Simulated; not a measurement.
# BeAl2Cl3: from a guess to a relaxed structure

Where does this trial cell of BeAl2Cl3 go when cell and atoms are let free?

Program: an electronic-structure code. Level of theory: DFT PBE, scalar-relativistic, plane waves, PAW. These are calculated values, not measurements.

## (1) The system as given

It takes space group P-3m1 (No. 164, trigonal). Conventional cell: a = 3.631 Å, b = 3.631 Å, c = 8.945 Å, α = 90.00°, β = 90.00°, γ = 120.00°. Be (site symmetry -3m) has 6 Cl at 2.42 Å as nearest neighbours. Around Al (site symmetry 3m) lie 6 Cl at 2.65 Å. Around Cl (site symmetry 3m) lie 3 Be at 2.42 Å and 3 Al at 2.65 Å. Cl (site symmetry -3m) is surrounded by 6 Al at 2.65 Å.

Coordinates:

```xyz
6
Lattice="3.6307 0.0000 0.0000 -1.8153 3.1442 0.0000 0.0000 0.0000 8.9450" Properties=species:S:1:pos:R:3 pbc="T T T"
Be    0.0000    0.0000    4.4725
Al    0.0000    2.0962    7.3168
Al    1.8153    1.0481    1.6282
Cl    1.8153    1.0481    5.6887
Cl    0.0000    0.0000    0.0000
Cl    0.0000    2.0962    3.2563
```

A structure generator made this guess: close-packed anion layers stacked ABC|A, with sites between them filled layer by layer (P-3m1, No. 164). The dimensions are guesses.

## (2) The guess as it stands, on a coarse mesh

input.yaml reads:

```yaml
crystal:
  lattice:
    - [3.63065744, 0.0, 0.0]
    - [-1.81532872, 3.14424158, 0.0]
    - [0.0, 0.0, 8.94500684]
  atoms:
    - { symbol: Be, position: [0.0, 0.0, 0.5] }
    - { symbol: Al, position: [0.33333333, 0.66666667, 0.81797951] }
    - { symbol: Al, position: [0.66666667, 0.33333333, 0.18202049] }
    - { symbol: Cl, position: [0.66666667, 0.33333333, 0.63595902] }
    - { symbol: Cl, position: [0.0, 0.0, 0.0] }
    - { symbol: Cl, position: [0.33333333, 0.66666667, 0.36404098] }
basis:
  ecutwfc: 420
kpoints:
  mp_grid: { grid: [6, 6, 2] }
hamiltonian:
  xc: pbe
scf:
  occupations: { method: gaussian, width: 0.1 }
  lower_state_search: "off"
output:
  forces: true
  stress: true
  eigenvalues: true
```

The run is started by

```console
$ dft run input.yaml --threads 1 --pin off --max-ram 2048MiB --backend cpu --events-out ev --progress --plain --runs-dir out
```

The program printed, cut to the lines that bear on the results:

```text
Warning: RAYON_NUM_THREADS=1 ignored (pool sized by the plan → 1); use --threads N
[...]
Pseudopotentials: kind: paw
Pseudopotential: Be, paw, valence charge 2, recommended cutoff 420 eV (normal), Be.paw
Pseudopotential: Al, paw, valence charge 3, recommended cutoff 420 eV (normal), Al.paw
Pseudopotential: Cl, paw, valence charge 7, recommended cutoff 420 eV (normal), Cl.paw
Functional definition: PBE
[...]
Crystal: 6 atoms, lattice volume = 102.113 Å³
Basis set: ecut = 420 eV, 1961 PW (Γ), exchange–correlation on 50×50×120 points (8 copies of the dense FFT grid, shifted against one another)
Bands: 21, of which v1, the nominal top of the filled ones, is band 15 counted from 1 (14 counted from 0)
Symmetry: 12 space group operations
[...]
  atom   1  Be    -0.00000000    -0.00000000     0.00000000
  atom   2  Al    -0.00000000    -0.00000000     0.13663266
  atom   3  Al     0.00000000     0.00000000    -0.13663266
  atom   4  Cl     0.00000000     0.00000000    -1.13883447
  atom   5  Cl    -0.00000000     0.00000000     0.00000000
  atom   6  Cl     0.00000000    -0.00000000     1.13883447
[...]
--- Stress (GPa, compression-positive) ---
       11.297317       0.000000       0.000000
        0.000000      11.297317      -0.000000
        0.000000       0.000000      18.183189
  P = ⅓ Tr σ = 13.5926 GPa (135.926 kbar)
--- Band table (eV; the first three rows and the last of 14) ---
  k-point 0: bands = ["-10.7288", "-10.0083", "-9.8402", "-0.4093", "-0.2694", "2.5809", "2.5809", "2.7997", "2.7997", "2.9695", "3.0267", "3.0267", "5.2581", "8.0264", "8.4198", "10.1168", "10.3789", "10.3789", "11.7256", "11.7256"]
[...]
```

Run time: 2 s. Hardware: 1 thread of Arm Neoverse V1, shared host; peak memory 0.33 GiB.

Read-out: pressure 13.6 GPa, largest force 1.14 eV/Å, gap on this mesh none (metal). A guess like this is first relaxed loosely on the coarse mesh.

[end of part 1 of 3]
